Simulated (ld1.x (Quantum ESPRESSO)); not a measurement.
# Sn: related potentials compared

One potential is built and tested. Then a few of its settings are changed, to learn what that costs or gains.

The numbers are computed with ld1.x (Quantum ESPRESSO) 7.5 (BLYP, fully relativistic, spin-unpolarised reference atom).

2 further runs of the same task are left out: 2 that didn't finish.

## Step 1: Starting point

Typed settings, in words:

```
element                 : tin (Sn, Z = 50)
type                    : PAW
frozen core             : [Ar] 3d10 4s2
valence charge          : 20
reference configuration : 4p6 4d10 5s2 5p2
partial waves           : 5s (bound): rcut 1.45, rcutus 2.00 bohr; 5s channel at 2.4 Ry: rcut 1.45, rcutus 2.00 bohr; 4p (bound): rcut 1.30, rcutus 1.80 bohr; 5p (bound): rcut 1.30, rcutus 1.80 bohr; 4d (bound): rcut 1.20, rcutus 1.35 bohr; 4d channel at 2.15 Ry: rcut 1.20, rcutus 1.35 bohr
local potential         : all-electron potential smoothed inside 1.05 bohr (lloc = -2)
core correction         : Bessel-smoothed model core, default radius (core density twice the valence density)
augmentation charge     : BESSEL, radius 1.35 bohr
```

The outer shells as boxes (Hund's rule for the drawing; the calculation is spin-unpolarised):

```
[Ar] core
3d [↑↓][↑↓][↑↓][↑↓][↑↓]
4s [↑↓]
4p [↑↓][↑↓][↑↓]
4d [↑↓][↑↓][↑↓][↑↓][↑↓]
5s [↑↓]
5p [↑ ][↑ ][  ]
```

An earlier all-electron run gives the scale for the radii.

All-electron outer shells of the reference configuration (BLYP, scalar-relativistic, ld1.x):

```
shell  level (eV)  outermost node (bohr)  outermost maximum (bohr)
   3d     -473.32                      –                      0.25
   4s     -133.66                   0.40                      0.74
   4p      -89.43                   0.41                      0.79
   4d      -25.61                   0.39                      0.88
   5s      -10.47                   0.98                      2.01
   5p       -3.59                   1.09                      2.55
```

## Step 2: Generation of the first potential

The input, Sn.in:

```
 &input
   title='Sn', zed=50., rel=2, dft='BLYP', iswitch=3,
   config='[Kr] 4d10 5s2 5p2', rel_dist='average',
   nld=5, rlderiv=2.20, eminld=-9.0, emaxld=5.0, deld=0.04
 /
 &inputp
   pseudotype=3, lpaw=.true., tm=.true., lloc=-2, rcloc=1.05,
   nlcc=.true., new_core_ps=.true.,
   which_augfun='BESSEL', rmatch_augfun=1.35,
   file_pseudopw='Sn.UPF', file_wfcaegen='ae.wfc', file_wfcncgen='nc.wfc', file_beta='beta', file_chi='chi', file_wfcusgen='us.wfc'
 /
6
5S  1  0   2.00   0.00  1.45  2.00  0.0
5S  1  0   0.00   2.40  1.45  2.00  0.0
4P  2  1   6.00   0.00  1.30  1.80  0.0
5P  3  1   2.00   0.00  1.30  1.80  0.0
4D  3  2  10.00   0.00  1.20  1.35  0.0
4D  3  2   0.00   2.15  1.20  1.35  0.0
 &test
   configts(1)='4p6 4d10 5s2 5p2'
 /
```

On the command line:

```sh
ld1.x < Sn.in > Sn.out
```

The output, Sn.out (without the banner and most projector matrices):

```text
     Program LD1 v.7.5
     --------------------------- All-electron run ----------------------------

     Sn
     dirac relativistic calculation

     atomic number is 50.00
     dft =BLYP   lsd =0 sic =0 latt =0  beta=0.20 tr2=1.0E-14
     Exchange-correlation= BLYP
                           (   1   3   1   3   0   0   0)
     mesh =1243 r(mesh) = 100.78374 a.u. xmin = -7.00 dx = 0.01250
     1 Ry =  13.60569312 eV, c = 137.03599908

     n l j   nl                  e(Ry)          e(Ha)          e(eV)
     Spin orbit split results
     1 0 0.5 1S 1( 2.00)     -2131.4283     -1065.7141    -28999.5591
     2 0 0.5 2S 1( 2.00)      -321.6649      -160.8324     -4376.4733
     2 1 0.5 2P 1( 2.00)      -300.4837      -150.2419     -4088.2896
     2 1 1.5 2P 1( 4.00)      -283.5237      -141.7618     -3857.5363
     3 0 0.5 3S 1( 2.00)       -62.0460       -31.0230      -844.1786
     3 1 0.5 3P 1( 2.00)       -53.4425       -26.7213      -727.1227
     3 1 1.5 3P 1( 4.00)       -50.3464       -25.1732      -684.9975
     4 0 0.5 4S 1( 2.00)        -9.8158        -4.9079      -133.5505
     4 1 0.5 4P 1( 2.00)        -6.9548        -3.4774       -94.6248
     4 1 1.5 4P 1( 4.00)        -6.3961        -3.1981       -87.0234
     3 2 1.5 3D 1( 4.00)       -35.1340       -17.5670      -478.0221
     3 2 2.5 3D 1( 6.00)       -34.4948       -17.2474      -469.3252
     4 2 1.5 4D 1( 4.00)        -1.9269        -0.9635       -26.2175
     4 2 2.5 4D 1( 6.00)        -1.8503        -0.9251       -25.1742
     5 0 0.5 5S 1( 2.00)        -0.7689        -0.3844       -10.4610
     5 1 0.5 5P 1( 0.67)        -0.2865        -0.1433        -3.8981
     5 1 1.5 5P 1( 1.33)        -0.2536        -0.1268        -3.4509
     Averaged results
     1 0     1S 1( 2.00)     -2131.4283     -1065.7141    -28999.5591
     2 0     2S 1( 2.00)      -321.6649      -160.8324     -4376.4733
     2 1     2P 1( 6.00)      -289.1770      -144.5885     -3934.4541
     3 0     3S 1( 2.00)       -62.0460       -31.0230      -844.1786
     3 1     3P 1( 6.00)       -51.3784       -25.6892      -699.0392
     4 0     4S 1( 2.00)        -9.8158        -4.9079      -133.5505
     4 1     4P 1( 6.00)        -6.5823        -3.2912       -89.5572
     3 2     3D 1(10.00)       -34.7505       -17.3752      -472.8040
     4 2     4D 1(10.00)        -1.8809        -0.9405       -25.5915
     5 0     5S 1( 2.00)        -0.7689        -0.3844       -10.4610
     5 1     5P 1( 2.00)        -0.2646        -0.1323        -3.6000

     final scf error:  3.8E-15 reached in  31 iterations

     Etot =  -12359.271777 Ry,   -6179.635889 Ha, -168156.459023 eV

     Ekin =   13014.976519 Ry,    6507.488260 Ha,  177077.776525 eV
     Encl =  -30000.638531 Ry,  -15000.319266 Ha, -408179.481353 eV
     Eh   =    4958.103662 Ry,    2479.051831 Ha,   67458.436893 eV
     Exc  =    -331.713427 Ry,    -165.856713 Ha,   -4513.191088 eV

     normalization and overlap integrals

     s(1S/1S) =  1.000000  <r> =   0.0291  <r2> =    0.0011  r(max) =   0.0188
     s(2S/2S) =  1.000000  <r> =   0.1251  <r2> =    0.0185  r(max) =   0.1068
     s(2P/2P) =  1.000000  <r> =   0.1058  <r2> =    0.0138  r(max) =   0.0821
     s(2P/2P) =  1.000000  <r> =   0.1112  <r2> =    0.0151  r(max) =   0.0863
     s(3S/3S) =  1.000000  <r> =   0.3392  <r2> =    0.1317  r(max) =   0.3090
     s(3P/3P) =  1.000000  <r> =   0.3299  <r2> =    0.1266  r(max) =   0.2939
     s(3P/3P) =  1.000000  <r> =   0.3412  <r2> =    0.1351  r(max) =   0.3051
     s(4S/4S) =  1.000000  <r> =   0.8183  <r2> =    0.7582  r(max) =   0.7412
     s(4P/4P) =  1.000000  <r> =   0.8654  <r2> =    0.8564  r(max) =   0.7695
     s(4P/4P) =  1.000000  <r> =   0.8954  <r2> =    0.9169  r(max) =   0.7989
     s(3D/3D) =  1.000000  <r> =   0.3126  <r2> =    0.1161  r(max) =   0.2498
     s(3D/3D) =  1.000000  <r> =   0.3161  <r2> =    0.1186  r(max) =   0.2530
     s(4D/4D) =  1.000000  <r> =   1.0919  <r2> =    1.4197  r(max) =   0.8829
     s(4D/4D) =  1.000000  <r> =   1.1068  <r2> =    1.4599  r(max) =   0.8940
     s(5S/5S) =  1.000000  <r> =   2.3920  <r2> =    6.5481  r(max) =   2.0147
     s(5P/5P) =  1.000000  <r> =   3.1554  <r2> =   11.7100  r(max) =   2.4608
     s(5P/5P) =  1.000000  <r> =   3.3208  <r2> =   12.9883  r(max) =   2.5869

     ------------------------ End of All-electron run ------------------------

     --------------------- Generating PAW atomic setup --------------------

      Generating local potential from pseudized AE potential:
      Matching radius rcloc =   1.0500
      Enforcing V''(0)=0 (lloc=-2)

      Local pseudo, rcloc= 1.039 Estimated cut-off energy=    29.38 Ry

      Computing core charge for nlcc:

       r > 0.54 : true rho core
      Core charge pseudized with two Bessel functions
      Integrated core pseudo-charge :  18.15

     Fully relativistic calculation: |psi|^2

     Wfc 5S LC norm =  0.99992802 SC norm =  0.00006790 missing  0.00000408
     Speed at rcutus      0.791 a.u.,  v/c =  0.005773,  (v/c)^2 =  0.00003333

     Wfc 4P LC norm =  0.99950332 SC norm =  0.00049667 missing  0.00000002
     Speed at rcutus      0.438 a.u.,  v/c =  0.003198,  (v/c)^2 = -0.00001023

     Wfc 4P LC norm =  0.99953074 SC norm =  0.00046920 missing  0.00000006
     Speed at rcutus      0.466 a.u.,  v/c =  0.003404,  (v/c)^2 = -0.00001159

     Wfc 5P LC norm =  0.99995963 SC norm =  0.00004004 missing  0.00000034
     Speed at rcutus      0.748 a.u.,  v/c =  0.005460,  (v/c)^2 =  0.00002982

     Wfc 5P LC norm =  0.99996370 SC norm =  0.00003026 missing  0.00000604
     Speed at rcutus      0.690 a.u.,  v/c =  0.005035,  (v/c)^2 =  0.00002535

     Wfc 4D LC norm =  0.99967805 SC norm =  0.00032188 missing  0.00000007
     Speed at rcutus      1.399 a.u.,  v/c =  0.010209,  (v/c)^2 =  0.00010422

     Wfc 4D LC norm =  0.99968547 SC norm =  0.00031350 missing  0.00000103
     Speed at rcutus      1.429 a.u.,  v/c =  0.010425,  (v/c)^2 =  0.00010868
      Wfc-us  5S rcutus= 1.990  Estimated cut-off energy=    11.18 Ry
      Wfc-us  5S rcutus= 1.990  Estimated cut-off energy=    16.96 Ry
      Wfc-us  4P rcutus= 1.800  Estimated cut-off energy=    27.74 Ry
      Wfc-us  4P rcutus= 1.800  Estimated cut-off energy=    27.56 Ry
      Wfc-us  5P rcutus= 1.800  Estimated cut-off energy=    21.40 Ry
      Wfc-us  5P rcutus= 1.800  Estimated cut-off energy=    21.11 Ry
      Wfc-us  4D rcutus= 1.334  Estimated cut-off energy=    65.62 Ry
      Wfc-us  4D rcutus= 1.334  Estimated cut-off energy=    65.52 Ry
      Wfc-us  4D rcutus= 1.334  Estimated cut-off energy=   102.74 Ry
      Wfc-us  4D rcutus= 1.334  Estimated cut-off energy=   100.93 Ry

     Required augmentation: BESSEL   radius:    1.350000
     Suggested rho cutoff for augmentation:  54.44 Ry

     Estimated PAW energy = -629.457067 Ryd

     The PAW screened D coefficients
     1.69128     1.96723     0.00000     0.00000     0.00000     0.00000
     0.00000     0.00000     0.00000     0.00000
     1.96723     2.33183     0.00000     0.00000     0.00000     0.00000
     0.00000     0.00000     0.00000     0.00000
     0.00000     0.00000    -4.40534     0.00000    -0.86334     0.00000
     0.00000     0.00000     0.00000     0.00000
     0.00000     0.00000     0.00000    -3.49791     0.00000    -0.74592
     0.00000     0.00000     0.00000     0.00000
     0.00000     0.00000    -0.86334     0.00000     0.21273     0.00000
     0.00000     0.00000     0.00000     0.00000
     0.00000     0.00000     0.00000    -0.74592     0.00000     0.14351
     0.00000     0.00000     0.00000     0.00000
     0.00000     0.00000     0.00000     0.00000     0.00000     0.00000
    -0.86863     0.00000    -0.45159     0.00000
     0.00000     0.00000     0.00000     0.00000     0.00000     0.00000
     0.00000    -0.77200     0.00000    -0.40645
     0.00000     0.00000     0.00000     0.00000     0.00000     0.00000
    -0.45159     0.00000    -0.55789     0.00000
     0.00000     0.00000     0.00000     0.00000     0.00000     0.00000
     0.00000    -0.40645     0.00000    -0.45478

     The PAW descreened D coefficients (US)
    -0.22112    -0.27154     0.00000     0.00000     0.00000     0.00000
     0.00000     0.00000     0.00000     0.00000
    -0.27154    -0.26625     0.00000     0.00000     0.00000     0.00000
     0.00000     0.00000     0.00000     0.00000
     0.00000     0.00000     7.24346     0.00000     2.33542     0.00000
     0.00000     0.00000     0.00000     0.00000
     0.00000     0.00000     0.00000     7.08351     0.00000     2.25102
     0.00000     0.00000     0.00000     0.00000
     0.00000     0.00000     2.33542     0.00000     0.42071     0.00000
     0.00000     0.00000     0.00000     0.00000
     0.00000     0.00000     0.00000     2.25102     0.00000     0.43941
     0.00000     0.00000     0.00000     0.00000
     0.00000     0.00000     0.00000     0.00000     0.00000     0.00000
     1.10881     0.00000     0.28996     0.00000
     0.00000     0.00000     0.00000     0.00000     0.00000     0.00000
     0.00000     1.03962     0.00000     0.37038
     0.00000     0.00000     0.00000     0.00000     0.00000     0.00000
     0.28996     0.00000    -0.60633     0.00000
     0.00000     0.00000     0.00000     0.00000     0.00000     0.00000
     0.00000     0.37038     0.00000    -0.34442

     ------------------- End of pseudopotential generation -------------------

     [... the all-electron block is printed once more ...]


     Computing logarithmic derivative in   2.21277
     Computing logarithmic derivative in   2.21277
     Computing the partial wave expansion
     R is outside the sphere for l=    0 j= 0.50
     R is outside the sphere for l=    0 j= 0.50
     R is outside the sphere for l=    1 j= 0.50
     R is outside the sphere for l=    1 j= 0.50
     R is outside the sphere for l=    1 j= 1.50
     R is outside the sphere for l=    1 j= 1.50
     R is outside the sphere for l=    2 j= 1.50
     R is outside the sphere for l=    2 j= 1.50
     R is outside the sphere for l=    2 j= 2.50
     R is outside the sphere for l=    2 j= 2.50

     ---------------------- Testing the pseudopotential ----------------------

     Sn
     dirac relativistic calculation

     atomic number is 50.00   valence charge is 20.00
     dft = SLA  LYP  B88  BLYP   lsd =0 sic =0 latt =0  beta=0.20 tr2=1.0E-14
     mesh =1243 r(mesh) = 100.78374 xmin = -7.00 dx = 0.01250

     n l  j  nl             e AE (Ry)       e PS (Ry)    De AE-PS (Ry)
     2 1 0.5 4P   1( 2.00)       -6.95479       -6.95481        0.00001
     2 1 1.5 4P   1( 4.00)       -6.39610       -6.39612        0.00001
     3 2 1.5 4D   1( 4.00)       -1.92695       -1.92696        0.00001
     3 2 2.5 4D   1( 6.00)       -1.85027       -1.85030        0.00003
     1 0 0.5 5S   1( 2.00)       -0.76887       -0.76887        0.00001
     3 1 0.5 5P   1( 0.67)       -0.28651       -0.28650       -0.00001
     3 1 1.5 5P   1( 1.33)       -0.25364       -0.25364        0.00000

     eps = 8.3E-15  iter =  4

     Etot =  -12359.271777 Ry,   -6179.635889 Ha, -168156.459023 eV
     Etotps =  -629.457169 Ry,    -314.728585 Ha,   -8564.201079 eV

     Ekin =     478.184573 Ry,     239.092286 Ha,    6506.032553 eV
     Encl =   -1062.187640 Ry,    -531.093820 Ha,  -14451.799075 eV
     Ehrt =     286.259313 Ry,     143.129657 Ha,    3894.756371 eV
     Ecxc =    -331.713415 Ry,    -165.856707 Ha,   -4513.190927 eV
     (Ecc =     -85.643230 Ry,     -42.821615 Ha,   -1165.235504 eV)

     ---------------------- End of pseudopotential test ----------------------
```

Wall time 2.1 s (1 thread, shared host). This counts the later configuration tests of the new file too.

[end of part 1 of 4]
